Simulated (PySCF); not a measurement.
# C3H10BPSi: NMR shifts at several levels of theory

Aim: compute the NMR shifts of C3H10BPSi (`BP[SiH2]C(=C)C`) at several levels, and see how far they spread and what each costs.

The runs use PySCF 2.14.0, with density-fitted response routines of our own; the level of theory stands in each step. All values are computed, except where a source is named. Atoms are numbered from 0 throughout.

**1. The starting structure**

16 atoms, charge 0, multiplicity 1; geometry from: GFN2-xTB.

Bonds of the start (Å): B0–P1 1.83, P1–Si2 2.24, Si2–C3 1.89, C3–C4 1.33, C3–C5 1.50, B0–H6 1.17, B0–H7 1.17, P1–H8 1.38, Si2–H9 1.47, Si2–H10 1.47, C4–H11 1.08, C4–H12 1.08, C5–H13 1.09, C5–H14 1.09, C5–H15 1.09.

**2. Geometry optimisation at PBE0-D3(BJ)/def2-SVP**

Job settings and geometry (Å):

```
{"job": {"xc": "PBE0", "basis": "def2-SVP", "d3": "d3bj", "grid": 1, "kind": "geom"}, "charge": 0, "multiplicity": 1}
B      2.389968     0.358479     1.337617
P      1.711323     1.326579    -0.055928
Si     0.315841    -0.015990    -1.173166
C     -1.084104    -0.443750     0.023866
C     -1.492302    -1.689193     0.226292
C     -1.694093     0.712137     0.754986
H      1.635346    -0.130962     2.087500
H      3.538327     0.338163     1.553757
H      2.761343     1.406608    -0.944642
H     -0.165437     0.798325    -2.297520
H      0.940039    -1.244736    -1.686607
H     -1.058184    -2.524464    -0.296768
H     -2.281827    -1.928479     0.923520
H     -2.440781     0.381449     1.474656
H     -0.917668     1.270232     1.280241
H     -2.165390     1.394544     0.048269
```

Output:

```text
step   0  E = -775.26794286  max force = 0.018706
step   1  E = -775.27337070  max force = 0.003304
step   2  E = -775.27351841  max force = 0.000728
step   3  E = -775.27358159  max force = 0.000938
step   4  E = -775.27363407  max force = 0.001198
step   5  E = -775.27368805  max force = 0.000913
step   6  E = -775.27372219  max force = 0.000712
step   7  E = -775.27373509  max force = 0.000538
step   8  E = -775.27374090  max force = 0.000565
step   9  E = -775.27374332  max force = 0.000389
optimisation converged
```

Wall time 2.1 min (1 thread, shared host).

Relaxation path:

```csv
step,energy from step 0 (eV),largest force component (eV/Å)
0,0.0000,0.9619
1,-0.1477,0.1699
2,-0.1517,0.0374
3,-0.1534,0.0482
4,-0.1549,0.0616
5,-0.1563,0.0469
6,-0.1573,0.0366
7,-0.1576,0.0277
8,-0.1578,0.0291
9,-0.1578,0.0200
```

Distances of close pairs at the start and the end, largest changes first:

```csv
bond,before (Å),after (Å),change (Å)
P1–H8,1.378,1.419,+0.041
B0–H7,1.169,1.206,+0.038
B0–H6,1.171,1.207,+0.036
Si2–H9,1.469,1.496,+0.027
Si2–H10,1.471,1.494,+0.023
B0–P1,1.827,1.848,+0.020
C4–H11,1.077,1.094,+0.018
C4–H12,1.080,1.097,+0.017
```

The final coordinates are the input of the step that follows.

```csv
at the end point,value
point group (found at 0.08 Å tolerance),C1
"rotational constants (GHz, main isotopes)","3.319, 1.304, 1.272"
dipole moment (D),1.12
```

**3. Nuclear shieldings: WP04/pcSseg-1**

Job settings and geometry (Å):

```
{"job": {"kind": "nmr", "xc": "WP04", "basis": "pcSseg-1", "pop": false}, "charge": 0, "multiplicity": 1}
B      2.536872     0.263984     1.091976
P      1.772947     1.384087    -0.163468
Si     0.196494     0.214054    -1.265151
C     -1.182806    -0.100854    -0.034322
C     -1.478576    -1.366417     0.295938
C     -1.891969     1.081441     0.559286
H      1.805557    -0.438119     1.747888
H      3.715693     0.334779     1.338485
H      2.769965     1.703602    -1.121183
H     -0.254564     1.085313    -2.394478
H      0.701300    -1.077167    -1.820550
H     -0.947452    -2.220138    -0.136379
H     -2.270537    -1.598167     1.019079
H     -2.678144     0.771359     1.264517
H     -1.184761     1.736236     1.095090
H     -2.356932     1.702328    -0.224462
```

Method: GIAO WP04/pcSseg-1 NMR shielding, non-relativistic, gas phase.

Output:

```text
coarse grid: 13792 points
cycle   1  E = -786.6133006095  dE =  1.120e-01  |g| = 5.700e-01  |ddm| = 3.594e+00
cycle   2  E = -786.5609752712  dE =  5.233e-02  |g| = 6.978e-01  |ddm| = 1.249e+00
cycle   3  E = -786.7005628699  dE = -1.396e-01  |g| = 9.239e-02  |ddm| = 7.947e-01
cycle   4  E = -786.7021330384  dE = -1.570e-03  |g| = 5.022e-02  |ddm| = 1.289e-01
cycle   5  E = -786.7027081897  dE = -5.752e-04  |g| = 1.782e-02  |ddm| = 4.881e-02
cycle   6  E = -786.7027866413  dE = -7.845e-05  |g| = 5.489e-03  |ddm| = 2.178e-02
cycle   7  E = -786.7027961807  dE = -9.539e-06  |g| = 1.008e-03  |ddm| = 7.375e-03
final grid: 122408 points
cycle   8  E = -786.7501698938  dE = -3.785e-05  |g| = 6.712e-03  |ddm| = 2.767e-02
cycle   9  E = -786.7501619450  dE =  7.949e-06  |g| = 8.547e-03  |ddm| = 1.369e-02
cycle  10  E = -786.7501817107  dE = -1.977e-05  |g| = 1.325e-03  |ddm| = 8.242e-03
cycle  11  E = -786.7501821108  dE = -4.001e-07  |g| = 4.203e-04  |ddm| = 1.215e-03
cycle  12  E = -786.7501821577  dE = -4.691e-08  |g| = 7.555e-05  |ddm| = 4.525e-04
cycle  13  E = -786.7501821591  dE = -1.467e-09  |g| = 3.117e-05  |ddm| = 1.331e-04
cycle  14  E = -786.7501821594  dE = -2.726e-10  |g| = 6.142e-06  |ddm| = 3.631e-05
converged SCF energy = -786.7501821594

GIAO shielding tensors (ppm)
atom      isotropic    diamagn.    paramagn.     s11        s22        s33       span
  0 B       15.106     198.124    -183.019    -86.620      0.128    131.810    218.430
  1 P      426.277     974.726    -548.449    307.531    437.498    533.802    226.271
  2 Si     375.363     884.754    -509.391    338.417    368.238    419.434     81.017
  3 C       25.082     265.318    -240.237    -88.379      3.712    159.912    248.291
  4 C       34.410     255.233    -220.823    -85.169     57.289    131.110    216.279
  5 C      146.338     247.518    -101.180    133.460    136.216    169.338     35.878
  6 H       24.535      32.544      -8.009     16.533     27.168     29.904     13.371
  7 H       24.229      29.236      -5.007     17.061     27.300     28.326     11.265
  8 H       28.772      30.557      -1.785     24.287     26.544     35.486     11.199
  9 H       27.531      30.560      -3.028     24.886     25.657     32.052      7.166
 10 H       27.419      31.969      -4.550     24.155     25.998     32.102      7.947
 11 H       25.885      32.972      -7.088     22.511     24.817     30.326      7.814
 12 H       25.769      30.909      -5.140     22.336     25.232     29.740      7.404
 13 H       29.692      29.216       0.476     26.313     28.225     34.538      8.225
 14 H       29.293      31.368      -2.076     24.927     29.823     33.127      8.200
 15 H       29.613      28.535       1.078     26.016     28.259     34.566      8.550
```

It took 28 s on 1 thread, shared host.

Shifts follow as δ = σ(reference) − σ, with reference shieldings (ppm) from runs at the same level and on the same kind of geometry: 1H TMS 31.56, 13C TMS 172.4, 29Si TMS 338.7, 31P H3PO4 299.3, 11B BF3·OEt2 95.7. The references are single molecules in the gas phase, so shifts against H2O, NH3, PH3, H3PO4 or CFCl3 are not on the usual liquid scales and can be off by tens of ppm. Atoms listed in one row are averaged.

```csv
atoms,environment,σ (ppm),δ (ppm)
C3,fully substituted alkene carbon,25.1,147.4
C4,terminal =CH2 carbon,34.4,138.0
C5,allylic methyl carbon,146.3,26.1
"H6, H7",hydrogen on a boron bonded to P,24.38,7.18
H12,hydrogen on a terminal =CH2 carbon,25.77,5.79
H11,hydrogen on a terminal =CH2 carbon,25.88,5.68
"H9, H10","hydrogen on a silicon bonded to C, P",27.48,4.09
H8,"hydrogen on a phosphorus bonded to B, Si",28.77,2.79
"H13, H14, H15",hydrogen on an allylic methyl carbon,29.53,2.03
B0,"boron bonded to P, 2 H",15.1,80.6
P1,"phosphorus bonded to B, Si, H",426.3,-127.0
Si2,"silicon bonded to C, P, 2 H",375.4,-36.7
```

**4. Shielding tensors: B97-2/pcSseg-1**

The job, as its differences from that of step 3:

```diff
@@ -1,2 +1,2 @@
-{"job": {"kind": "nmr", "xc": "WP04", "basis": "pcSseg-1", "pop": false}, "charge": 0, "multiplicity": 1}
+{"job": {"kind": "nmr", "xc": "B97-2", "basis": "pcSseg-1", "pop": false}, "charge": 0, "multiplicity": 1}
 B      2.536872     0.263984     1.091976
```

Method: GIAO B97-2/pcSseg-1 NMR shielding, non-relativistic, gas phase.

Output:

```text
coarse grid: 13792 points
cycle   1  E = -775.8798108362  dE =  1.896e-01  |g| = 3.428e-01  |ddm| = 3.481e+00
cycle   2  E = -775.8697269085  dE =  1.008e-02  |g| = 3.953e-01  |ddm| = 7.754e-01
cycle   3  E = -775.9157118772  dE = -4.598e-02  |g| = 3.820e-02  |ddm| = 4.624e-01
cycle   4  E = -775.9160035061  dE = -2.916e-04  |g| = 2.477e-02  |ddm| = 6.796e-02
cycle   5  E = -775.9161559799  dE = -1.525e-04  |g| = 6.867e-03  |ddm| = 2.665e-02
cycle   6  E = -775.9161672024  dE = -1.122e-05  |g| = 2.887e-03  |ddm| = 9.387e-03
cycle   7  E = -775.9161695335  dE = -2.331e-06  |g| = 4.957e-04  |ddm| = 3.553e-03
final grid: 122408 points
cycle   8  E = -775.9419624981  dE = -4.394e-05  |g| = 3.528e-03  |ddm| = 2.436e-02
cycle   9  E = -775.9419620443  dE =  4.538e-07  |g| = 2.734e-03  |ddm| = 5.507e-03
cycle  10  E = -775.9419641531  dE = -2.109e-06  |g| = 1.017e-03  |ddm| = 4.327e-03
cycle  11  E = -775.9419644975  dE = -3.444e-07  |g| = 1.171e-04  |ddm| = 1.412e-03
cycle  12  E = -775.9419645009  dE = -3.406e-09  |g| = 4.319e-05  |ddm| = 1.668e-04
cycle  13  E = -775.9419645013  dE = -3.859e-10  |g| = 1.474e-05  |ddm| = 4.272e-05
converged SCF energy = -775.9419645013

GIAO shielding tensors (ppm)
atom      isotropic    diamagn.    paramagn.     s11        s22        s33       span
  0 B       22.798     197.344    -174.545    -77.914      3.372    142.937    220.851
  1 P      463.878     971.555    -507.677    323.298    482.356    585.981    262.683
  2 Si     399.109     882.325    -483.216    356.057    392.187    449.083     93.026
  3 C       40.013     264.002    -223.990    -70.931     18.782    172.186    243.117
  4 C       45.970     253.738    -207.768    -69.555     67.910    139.555    209.110
  5 C      158.119     246.231     -88.112    144.713    147.655    181.989     37.276
  6 H       23.533      30.967      -7.433     15.030     26.412     29.157     14.127
  7 H       23.195      28.847      -5.652     15.578     26.539     27.468     11.890
  8 H       27.935      30.208      -2.273     23.365     25.431     35.008     11.643
  9 H       26.727      29.779      -3.052     23.923     24.838     31.420      7.497
 10 H       26.679      30.827      -4.147     23.278     25.255     31.504      8.227
 11 H       25.417      32.108      -6.692     21.941     24.287     30.022      8.082
 12 H       25.241      30.605      -5.364     21.621     24.801     29.300      7.679
 13 H       29.415      29.193       0.222     25.864     27.783     34.598      8.734
 14 H       28.936      30.202      -1.266     24.260     29.473     33.076      8.816
 15 H       29.336      28.314       1.022     25.457     27.855     34.697      9.240
```

Run time: 27 s. Hardware: 1 thread, shared host.

Key values: δ C3 143.7, C4 137.7, C5 25.6, B0 79.0, H6 8.01, H12 6.13 ppm (means over like atoms).

**5. Shielding tensors: BHandHLYP/pcSseg-1**

The job, as its differences from that of step 4:

```diff
@@ -1,2 +1,2 @@
-{"job": {"kind": "nmr", "xc": "B97-2", "basis": "pcSseg-1", "pop": false}, "charge": 0, "multiplicity": 1}
+{"job": {"kind": "nmr", "xc": "BHandHLYP", "basis": "pcSseg-1", "pop": false}, "charge": 0, "multiplicity": 1}
 B      2.536872     0.263984     1.091976
```

With the program's defaults for keys left out, this is: GIAO BHandHLYP/pcSseg-1 NMR shielding, non-relativistic, gas phase.

Output:

```text
coarse grid: 13792 points
cycle   1  E = -775.7995983772  dE =  3.168e-01  |g| = 2.873e-01  |ddm| = 3.412e+00
cycle   2  E = -775.8211553335  dE = -2.156e-02  |g| = 1.742e-01  |ddm| = 5.040e-01
cycle   3  E = -775.8293399214  dE = -8.185e-03  |g| = 4.419e-02  |ddm| = 2.291e-01
cycle   4  E = -775.8299413809  dE = -6.015e-04  |g| = 9.690e-03  |ddm| = 5.590e-02
cycle   5  E = -775.8299660182  dE = -2.464e-05  |g| = 3.490e-03  |ddm| = 1.373e-02
cycle   6  E = -775.8299692883  dE = -3.270e-06  |g| = 1.085e-03  |ddm| = 4.052e-03
final grid: 122408 points
cycle   7  E = -775.8568026429  dE = -1.077e-05  |g| = 2.572e-03  |ddm| = 1.072e-02
cycle   8  E = -775.8568031273  dE = -4.844e-07  |g| = 2.181e-03  |ddm| = 3.863e-03
cycle   9  E = -775.8568043153  dE = -1.188e-06  |g| = 2.683e-04  |ddm| = 1.788e-03
cycle  10  E = -775.8568043314  dE = -1.605e-08  |g| = 1.157e-04  |ddm| = 3.518e-04
cycle  11  E = -775.8568043352  dE = -3.787e-09  |g| = 2.318e-05  |ddm| = 1.359e-04
cycle  12  E = -775.8568043354  dE = -1.742e-10  |g| = 5.155e-06  |ddm| = 3.232e-05
converged SCF energy = -775.8568043354

GIAO shielding tensors (ppm)
atom      isotropic    diamagn.    paramagn.     s11        s22        s33       span
  0 B       18.800     196.542    -177.741    -86.637      0.342    142.697    229.334
  1 P      465.035     970.861    -505.827    316.810    483.198    595.095    278.285
  2 Si     399.356     880.708    -481.352    356.075    392.821    449.173     93.098
  3 C       34.664     264.526    -229.863    -88.266     16.404    175.853    264.119
  4 C       42.293     253.758    -211.465    -84.400     70.424    140.855    225.255
  5 C      159.549     245.068     -85.519    146.495    149.226    182.925     36.429
  6 H       23.658      31.060      -7.402     15.127     26.434     29.412     14.286
  7 H       23.329      28.879      -5.550     15.685     26.548     27.755     12.070
  8 H       28.265      30.409      -2.144     23.627     25.737     35.431     11.804
  9 H       26.954      29.790      -2.836     24.095     25.023     31.744      7.649
 10 H       26.875      30.830      -3.954     23.409     25.484     31.734      8.325
 11 H       25.548      32.177      -6.629     21.998     24.281     30.366      8.368
 12 H       25.364      30.595      -5.231     21.664     24.710     29.718      8.053
 13 H       29.476      29.146       0.331     25.707     27.905     34.817      9.109
 14 H       29.044      30.111      -1.067     24.260     29.486     33.387      9.127
 15 H       29.441      28.327       1.114     25.479     27.869     34.974      9.495
```

Run time: 27 s. Hardware: 1 thread, shared host.

Key values: δ C3 149.3, C4 141.7, C5 24.4, B0 85.8, H6 7.95, H12 6.08 ppm (means over like atoms).

[end of part 1 of 2]
